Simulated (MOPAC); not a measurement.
**RM1 run of C2H2BrS− (SMILES [S-]/C=C\Br)**

Aim: the adiabatic electron affinity of C2H2BrS− at RM1, from 2 runs. 

The calculation is run with MOPAC 23.2.5.

7 further runs of the same task are left out: 2 that didn't finish, 5 set aside as unsound or not needed.

### 1 The system as given

C2H2BrS− has 6 atoms, charge -1, and is taken as a singlet. As SMILES, `[S-]/C=C\Br`. The shape is that of a GFN2-xTB optimisation. The run starts from this shape.

Bond lengths: S1–C2 1.687 Å, C2–C3 1.344 Å, C3–Br4 1.912 Å, C2–H5 1.095 Å, C3–H6 1.080 Å. Angles: S1–C2–C3 130.3°, C2–C3–Br4 124.0°, S1–C2–H5 115.8°, C3–C2–H5 113.9°, C2–C3–H6 124.1°, Br4–C3–H6 111.9°.

### 2 A structure relaxation at RM1

Contents of mol.sdf:

```

     RDKit          3D

  6  5  0  0  0  0  0  0  0  0999 V2000
    0.7445   -1.8068   -0.7970 S   0  0  0  0  0  0  0  0  0  0  0  0
    0.6503   -0.2841   -0.0762 C   0  0  0  0  0  0  0  0  0  0  0  0
   -0.4178    0.4848    0.1941 C   0  0  0  0  0  0  0  0  0  0  0  0
   -2.2205   -0.0104   -0.2075 Br  0  0  0  0  0  0  0  0  0  0  0  0
    1.6046    0.1614    0.2228 H   0  0  0  0  0  0  0  0  0  0  0  0
   -0.3612    1.4552    0.6638 H   0  0  0  0  0  0  0  0  0  0  0  0
  2  1  1  0
  3  2  2  0
  4  3  1  0
  5  2  1  0
  6  3  1  0
M  CHG  1   1  -1
M  END
$$$$
```

Contents of job.mop:

```
CYCLES=200 CHARGE=-1 GNORM=0.05 RM1 AUX(PRECISION=9) THREADS=1 CHARGE=-1


S   0.74450 1 -1.80680 1 -0.79700 1
C   0.65030 1 -0.28410 1 -0.07620 1
C  -0.41780 1  0.48480 1  0.19410 1
Br -2.22050 1 -0.01040 1 -0.20750 1
H   1.60460 1  0.16140 1  0.22280 1
H  -0.36120 1  1.45520 1  0.66380 1
```

Launch:

```sh
$ obabel mol.sdf -omop -xk "CYCLES=200 CHARGE=-1 GNORM=0.05 RM1 AUX(PRECISION=9) THREADS=1" -O job.mop
$ mopac job.mop
```

job.out:

```text
MOPAC v23.2.5
RM1 CALCULATION RESULTS
[...]
 *  GNORM      - EXIT WHEN GRADIENT NORM DROPS BELOW 0.050
[...]
           Empirical Formula: C2 H2 S Br  =     6 atoms
      MOLECULAR POINT GROUP   :   Cs
[...]
 CYCLE:     1 TIME:   0.004 TIME LEFT:  2.00D  GRAD.:    42.954 HEAT: -8.674517
[...]
 CYCLE:    19 TIME:   0.000 TIME LEFT:  2.00D  GRAD.:     0.042 HEAT: -9.838266
[...]
     SCF FIELD WAS ACHIEVED
[...]
          FINAL HEAT OF FORMATION =         -9.83827 KCAL/MOL =     -41.16330 KJ/MOL
          COSMO AREA              =        119.51 SQUARE ANGSTROMS
          COSMO VOLUME            =        108.32 CUBIC ANGSTROMS
          GRADIENT NORM           =          0.04196          =       0.01713 PER ATOM
          IONIZATION POTENTIAL    =          3.053075 EV
          HOMO LUMO ENERGIES (EV) =         -3.053  5.225
          NO. OF FILLED LEVELS    =         12
          MOLECULAR WEIGHT        =        138.0018         POINT GROUP:  Cs
[...]
                             CARTESIAN COORDINATES
   1    S        0.724083692    -1.791102002    -0.791329283
   2    C        0.668894738    -0.285074176    -0.075450356
   3    C       -0.372365608     0.496504614     0.204122836
   4   Br       -2.232664788    -0.021517777    -0.214044633
   5    H        1.652976647     0.122678970     0.209210348
   6    H       -0.407151081     1.467333720     0.666491908
           Empirical Formula: C2 H2 S Br  =     6 atoms
      MOLECULAR POINT GROUP   :   Cs
[...]
              NET ATOMIC CHARGES AND DIPOLE CONTRIBUTIONS
  ATOM NO.   TYPE          CHARGE      No. of ELECS.   s-Pop       p-Pop
    1          S          -0.707152        6.7072     1.95495     4.75220
    2          C           0.060284        3.9397     1.19201     2.74770
    3          C          -0.270198        4.2702     1.20488     3.06532
    4         Br          -0.224572        7.2246     1.99809     5.22649
    5          H           0.044981        0.9550     0.95502
    6          H           0.096657        0.9033     0.90334
 DIPOLE           X         Y         Z       TOTAL
 POINT-CHG.    -4.440     4.173     1.593     6.298
 HYBRID        -0.389     0.965     0.427     1.125
 SUM           -4.828     5.139     2.020     7.335
[...]
 * JOB ENDED NORMALLY *
[...]
```

Wall time 0.1 s (1 thread of Arm Neoverse N1, shared host).

Steps, from the record of the run:

| step | energy from the first frame kept (eV) | largest force (eV/Å) |
| --- | --- | --- |
| 0 | 0.0000 | 1.4129 |
| 1 | -0.0145 | 1.4313 |
| 2 | -0.0168 | 1.5680 |
| 3 | -0.0377 | 0.6218 |
| 4 | -0.0384 | 0.4871 |
| 5 | -0.0441 | 0.4176 |
| 6 | -0.0462 | 0.2587 |
| 7 | -0.0480 | 0.1281 |
| 8 | -0.0495 | 0.1219 |
| 9 | -0.0499 | 0.0480 |
| 10 | -0.0500 | 0.0438 |
| 11 | -0.0502 | 0.0502 |
| 12 | -0.0503 | 0.0373 |
| 13 | -0.0504 | 0.0232 |
| 14 | -0.0504 | 0.0201 |
| 15 | -0.0505 | 0.0142 |
| 16 | -0.0505 | 0.0070 |
| 17 | -0.0505 | 0.0021 |
| 18 | -0.0505 | 0.0010 |

After the run. Bond lengths: S1–C2 1.668 Å, C2–C3 1.332 Å, C3–Br4 1.976 Å, C2–H5 1.103 Å, C3–H6 1.076 Å. Angles: S1–C2–C3 130.2°, C2–C3–Br4 122.5°, S1–C2–H5 114.5°, C3–C2–H5 115.3°, C2–C3–H6 130.2°, Br4–C3–H6 107.3°.

### 3 Doublet [C2H2BrS]2−, same level

mol.sdf is that of step 2.

Contents of mol.mop:

```
RM1 CHARGE=-2 GNORM=0.05 RHF DOUBLET CYCLES=200 AUX(PRECISION=6) THREADS=1 CHARGE=-1


S   0.74450 1 -1.80680 1 -0.79700 1
C   0.65030 1 -0.28410 1 -0.07620 1
C  -0.41780 1  0.48480 1  0.19410 1
Br -2.22050 1 -0.01040 1 -0.20750 1
H   1.60460 1  0.16140 1  0.22280 1
H  -0.36120 1  1.45520 1  0.66380 1
```

Launch:

```sh
$ obabel mol.sdf -omop -xk "RM1 CHARGE=-2 GNORM=0.05 RHF DOUBLET CYCLES=200 AUX(PRECISION=6) THREADS=1" -O mol.mop
$ mopac mol.mop
```

mol.out:

```text
MOPAC v23.2.5
RM1 CALCULATION RESULTS
[...]
 *  GNORM      - EXIT WHEN GRADIENT NORM DROPS BELOW 0.050
[...]
           Empirical Formula: C2 H2 S Br  =     6 atoms
      MOLECULAR POINT GROUP   :   Cs
[...]
 CYCLE:     1 TIME:   0.012 TIME LEFT:  2.00D  GRAD.:   133.052 HEAT:  99.74134
[...]
 CYCLE:    27 TIME:   0.008 TIME LEFT:  2.00D  GRAD.:     0.018 HEAT:  83.21744
[...]
     SCF FIELD WAS ACHIEVED
[...]
          FINAL HEAT OF FORMATION =         83.21749 KCAL/MOL =     348.18198 KJ/MOL
          COSMO AREA              =        126.41 SQUARE ANGSTROMS
          COSMO VOLUME            =        113.57 CUBIC ANGSTROMS
          GRADIENT NORM           =          0.01832          =       0.00748 PER ATOM
          IONIZATION POTENTIAL    =         -2.561789 EV          STATE:   1 DOUBLET A'
          HOMO (SOMO) LUMO (EV)   =        1.800 (  7.021) 11.987
          NO. OF FILLED LEVELS    =         12
          AND NO. OF OPEN LEVELS  =          1
          MOLECULAR WEIGHT        =        138.0018         POINT GROUP:  Cs
[...]
                             CARTESIAN COORDINATES
   1    S        1.126611751    -1.893674403    -0.806564435
   2    C        0.777841156    -0.351182814    -0.096301209
   3    C       -0.320967281     0.329300634     0.130038876
   4   Br       -2.559601682     0.152295794    -0.160306711
   5    H        1.725761382     0.125717828     0.220326351
   6    H       -0.392703597     1.300607184     0.590551676
           Empirical Formula: C2 H2 S Br  =     6 atoms
      MOLECULAR POINT GROUP   :   Cs
[...]
              NET ATOMIC CHARGES AND DIPOLE CONTRIBUTIONS
  ATOM NO.   TYPE          CHARGE      No. of ELECS.   s-Pop       p-Pop
    1          S          -0.977980        6.9780     1.95167     5.02631
    2          C          -0.001936        4.0019     1.17283     2.82910
    3          C          -0.294117        4.2941     1.28163     3.01248
    4         Br          -0.708393        7.7084     1.99949     5.70890
    5          H          -0.048320        1.0483     1.04832
    6          H           0.030745        0.9693     0.96925
 DIPOLE           X         Y         Z       TOTAL
 POINT-CHG.    -7.842     4.781     1.581     9.320
 HYBRID         0.204     1.096     0.546     1.241
 SUM           -7.639     5.877     2.127     9.870
[...]
 * JOB ENDED NORMALLY *
[...]
```

Wall time 0.26 s (1 thread of Arm Neoverse N1, shared host).

The path in brief:

| step | energy from the first frame kept (eV) | largest force (eV/Å) |
| --- | --- | --- |
| 0 | 0.0000 | 3.5529 |
| 2 | -0.3878 | 1.7972 |
| 4 | -0.5552 | 0.6769 |
| 6 | -0.6354 | 0.5095 |
| 8 | -0.6598 | 0.3210 |
| 10 | -0.6933 | 0.3773 |
| 12 | -0.7116 | 0.1551 |
| 14 | -0.7155 | 0.0550 |
| 16 | -0.7161 | 0.0686 |
| 18 | -0.7164 | 0.0289 |
| 20 | -0.7165 | 0.0061 |
| 22 | -0.7165 | 0.0077 |
| 24 | -0.7165 | 0.0025 |
| 26 | -0.7165 | 0.0005 |

After the run. Bond lengths: S1–C2 1.734 Å, C2–C3 1.312 Å, C3–Br4 2.264 Å, C2–H5 1.107 Å, C3–H6 1.077 Å. Angles: S1–C2–C3 134.5°, C2–C3–Br4 139.9°, S1–C2–H5 109.2°, C3–C2–H5 116.4°, C2–C3–H6 126.7°, Br4–C3–H6 93.4°.

### 4 Results

At RM1:

```
                                                                quantity          value
                                           singlet C2H2BrS−: HOMO energy       -3.05 eV
                                           singlet C2H2BrS−: LUMO energy        5.22 eV
                                         singlet C2H2BrS−: HOMO–LUMO gap        8.28 eV
                                     singlet C2H2BrS−: heat of formation  -9.8 kcal/mol
                                  doublet [C2H2BrS]2−: heat of formation  83.2 kcal/mol
adiabatic electron affinity (to the doublet dianion, no zero-point term)      -4.035 eV
```

In words: The adiabatic electron affinity (to the doublet dianion, no zero-point term) is −4.04 eV (−93 kcal/mol). A negative value puts this state of the anion above the relaxed parent: the electron is not bound at this level, and such a value depends on the basis. The optimisation (singlet C2H2BrS−) took 18 steps and changed the energy by -0.050 eV. The optimisation (doublet [C2H2BrS]2−) took 26 steps and changed the energy by -0.717 eV.
